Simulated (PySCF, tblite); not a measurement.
# C₄H₁₄AsNSi₂: geometry, infrared bands and NMR shifts

Wanted: the infrared bands and NMR shifts of C₄H₁₄AsNSi₂ (`C=C[Si@H]([SiH2]N)[As](C)C`), by calculation.

Programs: tblite 0.8.0 and PySCF 2.14.0, with density-fitted response routines of our own. Each step states its level of theory. These are calculated values for one molecule in the gas phase, unless marked as measured. Atoms are numbered from 0 throughout.

## Step 1: Starting geometry

22 atoms, charge 0, multiplicity 1; geometry from: force field or distance geometry start.

Bonds of the start (Å): C0–C1 1.33, C1–Si2 1.83, Si2–Si3 2.24, Si3–N4 1.74, Si2–As5 2.30, As5–C6 1.97, As5–C7 1.99, C0–H8 1.08, C0–H9 1.09, C1–H10 1.08, Si2–H11 1.47, Si3–H12 1.44, Si3–H13 1.47, N4–H14 1.04, N4–H15 1.03, C6–H16 1.12, C6–H17 1.11, C6–H18 1.11, C7–H19 1.09, C7–H20 1.11, C7–H21 1.11.

## Step 2: Geometry optimisation with GFN2-xTB

Job settings and geometry (Å):

```
{"job": {"kind": "relax", "xc": "GFN2-xTB", "basis": "xTB"}, "charge": 0, "multiplicity": 1}
C     -1.482100    -2.960600    -0.134400
C     -1.411900    -1.671100    -0.448000
Si    -0.629700    -0.396700     0.608900
Si    -1.099900     1.686000    -0.080400
N     -2.751600     2.175500     0.171400
As     1.648100    -0.666000     0.530300
C      2.195600    -0.681500    -1.360600
C      2.441300     0.967000     1.357100
H     -1.110600    -3.410300     0.771400
H     -1.979000    -3.618500    -0.841500
H     -1.836300    -1.361100    -1.395800
H     -1.096200    -0.489500     1.999900
H     -0.710700     1.762700    -1.464300
H     -0.242300     2.581900     0.714600
H     -3.153700     2.891400    -0.467700
H     -3.407700     1.543600     0.643800
H      1.503000    -0.011300    -1.930800
H      2.185100    -1.736200    -1.720400
H      3.233700    -0.297300    -1.449000
H      2.929400     1.542900     0.566400
H      3.155400     0.616400     2.124200
H      1.609700     1.552100     1.804000
```

Command:

```console
$ OMP_NUM_THREADS=1 python probes_run.py task.json out
```

This one command runs all jobs of the session in turn.

Standard output:

```text
step      E/eV     max force
  0    -663.16626    2.205
  1    -663.37341    1.718
  2    -663.53698    0.972
  3    -663.60731    0.909
  4    -663.67312    0.451
  5    -663.69519    0.357
  6    -663.71342    0.355
  7    -663.74233    0.416
  8    -663.76676    0.394
  9    -663.78807    0.490
 10    -663.80556    0.428
 11    -663.82017    0.275
 12    -663.83092    0.245
 13    -663.83824    0.232
 14    -663.84446    0.206
 15    -663.85003    0.196
 16    -663.85392    0.134
 17    -663.85655    0.123
 18    -663.85919    0.141
 19    -663.86243    0.192
 20    -663.86550    0.163
 21    -663.86775    0.131
 22    -663.86969    0.143
 23    -663.87232    0.189
 24    -663.87670    0.280
 25    -663.88273    0.280
 26    -663.88844    0.173
 27    -663.89210    0.114
 28    -663.89440    0.156
 29    -663.89717    0.200
 30    -663.90087    0.181
 31    -663.90497    0.141
 32    -663.90867    0.144
 33    -663.91208    0.148
 34    -663.91505    0.166
 35    -663.91856    0.176
 36    -663.92282    0.173
 37    -663.92848    0.159
 38    -663.93207    0.176
 39    -663.93573    0.132
 40    -663.93872    0.141
 41    -663.94176    0.125
 42    -663.94479    0.161
 43    -663.94740    0.111
 44    -663.94877    0.167
 45    -663.95031    0.145
 46    -663.95231    0.130
 47    -663.95685    0.113
 48    -663.96051    0.135
 49    -663.96394    0.139
 50    -663.96567    0.101
 51    -663.96773    0.095
 52    -663.96970    0.111
 53    -663.97200    0.148
 54    -663.97401    0.122
 55    -663.97582    0.091
 56    -663.97728    0.090
 57    -663.97859    0.099
 58    -663.97979    0.083
 59    -663.98125    0.079
 60    -663.98264    0.082
 61    -663.98447    0.102
 62    -663.98636    0.092
 63    -663.98816    0.104
 64    -663.98947    0.113
 65    -663.99045    0.078
 66    -663.99137    0.069
 67    -663.99244    0.054
 68    -663.99333    0.062
 69    -663.99494    0.066
 70    -663.99637    0.077
 71    -663.99792    0.085
 72    -663.99938    0.072
 73    -664.00058    0.088
 74    -664.00126    0.112
 75    -664.00212    0.048
 76    -664.00294    0.055
 77    -664.00400    0.072
 78    -664.00527    0.080
 79    -664.00631    0.085
 80    -664.00696    0.062
 81    -664.00757    0.040
 82    -664.00803    0.058
 83    -664.00855    0.067
 84    -664.00898    0.074
 85    -664.00938    0.053
 86    -664.00981    0.060
 87    -664.01037    0.067
 88    -664.01099    0.065
 89    -664.01152    0.072
 90    -664.01195    0.052
 91    -664.01236    0.077
 92    -664.01281    0.069
 93    -664.01331    0.052
 94    -664.01371    0.044
 95    -664.01400    0.043
 96    -664.01448    0.069
 97    -664.01519    0.082
 98    -664.01603    0.066
 99    -664.01666    0.050
100    -664.01703    0.052
101    -664.01730    0.049
102    -664.01767    0.048
103    -664.01821    0.057
104    -664.01890    0.054
105    -664.01945    0.048
106    -664.01983    0.055
107    -664.02031    0.055
108    -664.02075    0.046
109    -664.02113    0.067
110    -664.02140    0.049
111    -664.02167    0.046
112    -664.02213    0.057
113    -664.02274    0.082
114    -664.02354    0.094
115    -664.02430    0.062
116    -664.02489    0.057
117    -664.02536    0.060
118    -664.02619    0.076
119    -664.02713    0.073
120    -664.02815    0.094
121    -664.02904    0.086
122    -664.03013    0.105
123    -664.03125    0.096
124    -664.03262    0.094
125    -664.03375    0.082
126    -664.03500    0.084
127    -664.03619    0.116
128    -664.03758    0.099
129    -664.03855    0.226
130    -664.03989    0.061
131    -664.04078    0.058
132    -664.04172    0.063
133    -664.04240    0.052
134    -664.04306    0.053
135    -664.04361    0.080
136    -664.04417    0.055
137    -664.04501    0.074
138    -664.04626    0.070
139    -664.04715    0.081
140    -664.04826    0.079
141    -664.04883    0.078
142    -664.04966    0.066
143    -664.05032    0.052
144    -664.05176    0.062
145    -664.05252    0.060
146    -664.05320    0.054
147    -664.05372    0.050
148    -664.05428    0.077
149    -664.05478    0.080
150    -664.05527    0.054
151    -664.05579    0.046
152    -664.05629    0.066
153    -664.05710    0.114
154    -664.05811    0.130
155    -664.05915    0.096
156    -664.05993    0.054
157    -664.06049    0.062
158    -664.06088    0.068
159    -664.06135    0.066
160    -664.06181    0.041
161    -664.06233    0.051
162    -664.06261    0.068
163    -664.06302    0.069
164    -664.06332    0.045
165    -664.06361    0.038
166    -664.06384    0.044
167    -664.06402    0.038
168    -664.06419    0.033
169    -664.06440    0.047
170    -664.06460    0.047
171    -664.06486    0.056
172    -664.06517    0.060
173    -664.06554    0.051
174    -664.06584    0.034
175    -664.06614    0.044
176    -664.06642    0.040
177    -664.06673    0.055
178    -664.06708    0.054
179    -664.06736    0.034
180    -664.06753    0.032
181    -664.06764    0.024
182    -664.06776    0.030
183    -664.06790    0.034
184    -664.06804    0.029
185    -664.06815    0.029
186    -664.06826    0.023
187    -664.06836    0.022
188    -664.06845    0.019
189    -664.06853    0.024
190    -664.06861    0.023
191    -664.06872    0.027
192    -664.06886    0.025
193    -664.06901    0.027
194    -664.06915    0.021
195    -664.06926    0.024
196    -664.06936    0.027
197    -664.06950    0.033
198    -664.06969    0.036
199    -664.06995    0.037
200    -664.07021    0.028
201    -664.07043    0.036
202    -664.07067    0.045
203    -664.07103    0.060
204    -664.07149    0.071
205    -664.07197    0.053
206    -664.07240    0.051
207    -664.07281    0.037
208    -664.07321    0.052
209    -664.07356    0.054
210    -664.07378    0.032
211    -664.07389    0.034
212    -664.07401    0.022
213    -664.07413    0.018
214    -664.07424    0.023
215    -664.07433    0.027
216    -664.07440    0.022
217    -664.07446    0.017
218    -664.07450    0.015
219    -664.07453    0.016
220    -664.07457    0.012
221    -664.07462    0.019
222    -664.07468    0.020
223    -664.07475    0.026
224    -664.07484    0.032
225    -664.07493    0.028
226    -664.07502    0.022
227    -664.07509    0.020
228    -664.07515    0.025
229    -664.07521    0.023
230    -664.07526    0.020
231    -664.07532    0.022
232    -664.07538    0.018
233    -664.07543    0.013
234    -664.07548    0.018
235    -664.07552    0.020
236    -664.07557    0.015
237    -664.07560    0.016
238    -664.07564    0.015
239    -664.07568    0.028
240    -664.07575    0.035
241    -664.07584    0.029
242    -664.07591    0.018
243    -664.07596    0.012
244    -664.07599    0.013
245    -664.07602    0.016
246    -664.07606    0.016
247    -664.07609    0.012
248    -664.07612    0.008
```

Along the way: (not every step is listed)

| step | energy from step 0 (eV) | largest force (eV/Å) |
| --- | --- | --- |
| 0 | 0.0000 | 2.2050 |
| 1 | -0.2072 | 1.7176 |
| 2 | -0.3707 | 0.9723 |
| 3 | -0.4411 | 0.9095 |
| 4 | -0.5069 | 0.4512 |
| 5 | -0.5289 | 0.3569 |
| 6 | -0.5472 | 0.3549 |
| 7 | -0.5761 | 0.4158 |
| 8 | -0.6005 | 0.3939 |
| 31 | -0.7387 | 0.1411 |
| 54 | -0.8078 | 0.1218 |
| 77 | -0.8377 | 0.0723 |
| 100 | -0.8508 | 0.0517 |
| 123 | -0.8650 | 0.0956 |
| 146 | -0.8869 | 0.0544 |
| 169 | -0.8981 | 0.0466 |
| 192 | -0.9026 | 0.0252 |
| 215 | -0.9081 | 0.0271 |
| 238 | -0.9094 | 0.0153 |
| 243 | -0.9097 | 0.0122 |
| 244 | -0.9097 | 0.0133 |
| 245 | -0.9098 | 0.0158 |
| 246 | -0.9098 | 0.0155 |
| 247 | -0.9098 | 0.0121 |
| 248 | -0.9099 | 0.0081 |

Close pairs (by a distance rule), those that changed most:

| bond | before (Å) | after (Å) | change (Å) |
| --- | --- | --- | --- |
| Si2–Si3 | 2.244 | 2.330 | +0.086 |
| C1–Si2 | 1.831 | 1.895 | +0.063 |
| Si2–As5 | 2.295 | 2.349 | +0.054 |
| Si3–H12 | 1.440 | 1.481 | +0.041 |
| N4–H14 | 1.041 | 1.007 | -0.033 |
| C6–H16 | 1.120 | 1.090 | -0.030 |
| C6–H17 | 1.114 | 1.090 | -0.025 |
| As5–C7 | 1.995 | 1.971 | -0.024 |

The end geometry stands in the next job.

## Step 3: Harmonic vibrations with GFN2-xTB

Job settings and geometry (Å):

```
{"job": {"kind": "ir", "xc": "GFN2-xTB", "basis": "xTB"}, "charge": 0, "multiplicity": 1}
C     -1.132677    -2.868660    -0.468908
C     -1.652045    -1.762555     0.036008
Si    -0.615072    -0.309699     0.670960
Si    -1.065075     1.574214    -0.624027
N     -2.517993     2.254462     0.006645
As     1.627700    -1.004826     0.744151
C      2.095605    -0.458407    -1.099105
C      2.308464     0.615621     1.635833
H     -0.058384    -3.007432    -0.518188
H     -1.727738    -3.687164    -0.845990
H     -2.731263    -1.668783     0.069686
H     -1.097315    -0.109491     2.061986
H     -1.116316     1.287180    -2.075660
H     -0.104953     2.680912    -0.489007
H     -2.847945     3.131587    -0.363093
H     -3.302192     1.649495     0.185840
H      1.807769     0.574333    -1.293350
H      1.602331    -1.100928    -1.827815
H      3.172097    -0.549570    -1.250582
H      1.964847     1.521774     1.138130
H      3.398765     0.615040     1.631306
H      1.980980     0.642282     2.674332
```

Standard output:

```text
mode    cm-1     km/mol
  1      21.7      0.40
  2      40.8      1.01
  3      66.9      0.08
  4      81.9      0.54
  5      90.9      0.45
  6     115.7      2.44
  7     142.1      1.42
  8     151.7      0.59
  9     162.5      0.47
 10     172.0      1.30
 11     191.0      0.02
 12     213.9     14.37
 13     226.0      0.66
 14     313.8      0.72
 15     350.8      8.42
 16     415.1     15.59
 17     443.6      2.49
 18     487.9      6.14
 19     519.1    174.40
 20     565.5     32.79
 21     573.5     68.25
 22     586.8    315.46
 23     598.7     56.62
 24     630.0    127.72
 25     699.9    129.22
 26     705.6    116.80
 27     764.2      2.04
 28     813.1      1.68
 29     826.0     94.29
 30     827.2     28.74
 31     836.7    313.96
 32     853.5    100.19
 33     892.9    126.41
 34     910.4     15.66
 35     993.7     11.00
 36    1016.5      9.15
 37    1262.7      2.82
 38    1315.9      0.23
 39    1325.7      1.42
 40    1411.1      1.26
 41    1462.8      1.00
 42    1470.5      0.86
 43    1473.1      5.25
 44    1478.6      0.94
 45    1534.1     43.78
 46    1662.6      3.78
 47    2043.0    252.09
 48    2083.6    501.83
 49    2171.5    264.10
 50    2968.4     27.44
 51    2973.3     58.80
 52    2975.0     27.45
 53    2980.3     45.61
 54    2988.1     38.50
 55    2993.3     26.04
 56    3012.8     14.48
 57    3017.6     72.52
 58    3070.6     72.28
 59    3470.8      0.11
 60    3508.6      7.62
```

The strongest bands and the atoms that carry them (share of the mass-weighted mode):

| cm⁻¹ | km/mol | atoms |
| --- | --- | --- |
| 519 | 174.4 | H14 40 %, H15 34 %, N4 18 % |
| 587 | 315.5 | H11 64 %, H12 11 %, Si2 11 % |
| 630 | 127.7 | H11 69 %, C1 14 % |
| 700 | 129.2 | H12 38 %, H13 28 % |
| 837 | 314.0 | H12 24 %, H13 19 %, H14 19 %, H15 19 % |
| 2043 | 252.1 | H11 93 % |
| 2084 | 501.8 | H12 90 % |
| 2172 | 264.1 | H13 94 % |

## Step 4: Shielding tensors: PBE0/pcSseg-1

The job, as its differences from that of step 3:

```diff
@@ -1,2 +1,2 @@
-{"job": {"kind": "ir", "xc": "GFN2-xTB", "basis": "xTB"}, "charge": 0, "multiplicity": 1}
+{"job": {"kind": "nmr", "xc": "PBE0", "basis": "pcSseg-1"}, "charge": 0, "multiplicity": 1}
 C     -1.132677    -2.868660    -0.468908
```

Method: GIAO PBE0/pcSseg-1 NMR shielding, non-relativistic, gas phase.

Standard output:

```text
coarse grid: 80608 points
cycle   1  E = -3029.3181886467  dE = -3.937e-01  |g| = 8.839e-01  |ddm| = 4.295e+00
cycle   2  E = -3029.2727387397  dE =  4.545e-02  |g| = 8.776e-01  |ddm| = 1.176e+00
cycle   3  E = -3029.4075045613  dE = -1.348e-01  |g| = 1.551e-01  |ddm| = 8.368e-01
cycle   4  E = -3029.4127551424  dE = -5.251e-03  |g| = 4.276e-02  |ddm| = 1.877e-01
cycle   5  E = -3029.4131102242  dE = -3.551e-04  |g| = 1.022e-02  |ddm| = 4.740e-02
cycle   6  E = -3029.4131363439  dE = -2.612e-05  |g| = 3.353e-03  |ddm| = 1.227e-02
cycle   7  E = -3029.4131389181  dE = -2.574e-06  |g| = 1.249e-03  |ddm| = 3.913e-03
final grid: 167960 points
cycle   8  E = -3029.4131380395  dE =  5.900e-07  |g| = 2.032e-03  |ddm| = 3.928e-03
cycle   9  E = -3029.4131358414  dE =  2.198e-06  |g| = 3.523e-03  |ddm| = 4.791e-03
cycle  10  E = -3029.4131391423  dE = -3.301e-06  |g| = 2.246e-04  |ddm| = 2.980e-03
cycle  11  E = -3029.4131391557  dE = -1.337e-08  |g| = 2.591e-05  |ddm| = 2.256e-04
cycle  12  E = -3029.4131391558  dE = -1.091e-10  |g| = 5.009e-06  |ddm| = 2.544e-05
converged SCF energy = -3029.4131391558

GIAO shielding tensors (ppm)
atom      isotropic    diamagn.    paramagn.     s11        s22        s33       span
  0 C       44.357     255.151    -210.794    -77.058     48.652    161.478    238.536
  1 C       46.241     262.906    -216.665    -71.777     33.808    176.692    248.469
  2 Si     386.709     883.827    -497.118    335.508    388.730    435.888    100.380
  3 Si     403.248     880.666    -477.418    354.139    383.413    472.191    118.052
  4 N      270.750     314.921     -44.172    233.872    263.270    315.106     81.234
  5 As    1644.956    2879.195   -1234.239   1522.823   1637.173   1774.872    252.049
  6 C      176.985     251.132     -74.147    165.003    176.504    189.450     24.446
  7 C      179.792     249.062     -69.270    163.875    184.321    191.180     27.305
  8 H       25.488      33.628      -8.141     22.571     22.886     31.006      8.436
  9 H       25.317      28.360      -3.043     22.877     24.218     28.856      5.978
 10 H       25.052      31.258      -6.206     23.401     23.943     27.813      4.412
 11 H       27.040      31.431      -4.391     23.790     25.385     31.945      8.155
 12 H       26.472      31.024      -4.552     21.938     26.646     30.833      8.895
 13 H       26.538      30.925      -4.387     22.700     27.055     29.859      7.159
 14 H       31.688      28.305       3.382     22.969     27.380     44.713     21.743
 15 H       32.003      31.454       0.549     23.386     29.993     42.630     19.244
 16 H       30.922      32.930      -2.007     24.829     30.134     37.804     12.974
 17 H       30.740      32.244      -1.504     25.373     28.194     38.654     13.281
 18 H       30.611      30.051       0.560     25.073     27.130     39.631     14.558
 19 H       30.454      31.946      -1.492     24.126     29.671     37.565     13.438
 20 H       30.545      29.149       1.396     24.937     27.168     39.529     14.592
 21 H       30.806      30.183       0.623     25.342     27.190     39.885     14.543
```

Run time: 1.9 min. Hardware: 1 thread of Arm Neoverse N1, shared host; peak memory 1.1 GiB.

Shifts follow as δ = σ(reference) − σ, with reference shieldings (ppm) from runs at the same level and on the same kind of geometry: 1H TMS 31.72, 13C TMS 186.9, 29Si TMS 349.2, 15N NH3 267.7, 75As AsH3 1989. The references are single molecules in the gas phase, so shifts against H2O, NH3, PH3, H3PO4 or CFCl3 are not on the usual liquid scales and can be off by tens of ppm. Shifts against hydride references such as AlH4− lie on their own scale. Atoms listed in one row are averaged.

| atoms | environment | σ (ppm) | δ (ppm) |
| --- | --- | --- | --- |
| C0 | terminal =CH2 carbon | 44.4 | 142.6 |
| C1 | alkene CH | 46.2 | 140.7 |
| C6, C7 | methyl carbon bonded to As | 178.4 | 8.5 |
| H10 | hydrogen on an alkene CH | 25.05 | 6.66 |
| H9 | hydrogen on a terminal =CH2 carbon | 25.32 | 6.40 |
| H8 | hydrogen on a terminal =CH2 carbon | 25.49 | 6.23 |
| H12 | hydrogen on a silicon bonded to N, Si | 26.47 | 5.24 |
| H13 | hydrogen on a silicon bonded to N, Si | 26.54 | 5.18 |
| H11 | hydrogen on a silicon bonded to C, As, Si | 27.04 | 4.68 |
| H16, H17, H18, H19, H20, H21 | hydrogen on a methyl carbon bonded to As | 30.68 | 1.04 |
| H14, H15 | hydrogen on a nitrogen bonded to Si | 31.85 | -0.13 |
| Si2 | silicon bonded to C, As, Si, H | 386.7 | -37.6 |
| Si3 | silicon bonded to N, Si, 2 H | 403.2 | -54.1 |
| N4 | nitrogen bonded to Si, 2 H | 270.7 | -3.0 |
| As5 | arsenic bonded to 2 C, Si | 1645 | 344 |

The run also stored atomic charges by several schemes (e):

| atoms | Mulliken | IAO | Hirshfeld | ESP fit |
| --- | --- | --- | --- | --- |
| C0 | -0.16 | -0.28 | -0.09 | -0.27 |
| C1 | -0.48 | -0.40 | -0.14 | -0.41 |
| Si2 | 0.45 | 0.37 | 0.19 | 0.47 |
| Si3 | 0.48 | 0.60 | 0.27 | 0.55 |
| N4 | -0.63 | -0.83 | -0.32 | -1.16 |
| As5 | -0.24 | 0.27 | 0.13 | -0.26 |
| C6, C7 | -0.41 | -0.60 | -0.17 | -0.10 |

Mayer bond orders: C0–C1 2.00, C1–Si2 0.87, Si2–Si3 0.88, Si3–N4 1.03, Si2–As5 0.89, As5–C6 1.01, As5–C7 1.02.

## Step 5: Summary of results

| quantity | value |
| --- | --- |
| strongest single infrared mode (GFN2-xTB) | 2084 cm⁻¹, 502 km/mol |
| zero-point energy (GFN2-xTB) | 102.9 kcal/mol |
| 13C shifts against TMS (PBE0/pcSseg-1, means over atoms taken as alike) | 142.6, 140.7, 8.5 ppm |
| 1H shifts against TMS (PBE0/pcSseg-1, means over atoms taken as alike) | 6.66, 6.40, 6.23, 5.24, 5.18, 4.68, 1.04, -0.13 ppm |
| 29Si shifts against TMS (PBE0/pcSseg-1) | -37.6, -54.1 ppm |
| 15N shifts against NH3 (PBE0/pcSseg-1) | -3.0 ppm |
| 75As shifts against AsH3 (PBE0/pcSseg-1) | 344 ppm |

What this shows: The optimisation took 248 steps and gained 0.910 eV; among the close pairs (by a distance rule), Si2–Si3 changed most, from 2.244 to 2.330 Å. No mode is imaginary among the 60: a minimum at this level. The strongest single mode, at 2084 cm⁻¹, moves mainly H12. GFN2-xTB is a fitted tight-binding method: band positions and strengths are rough. Its intensities can rank the bands wrongly. C0 (terminal =CH2 carbon) lies farthest downfield among carbon, at 142.6 ppm; the olefinic region. The most deshielded hydrogen is H10 (hydrogen on an alkene CH), at 6.66 ppm: olefinic region. Spin-orbit coupling is left out, which matters for shieldings and couplings at and beside the heavy atoms.
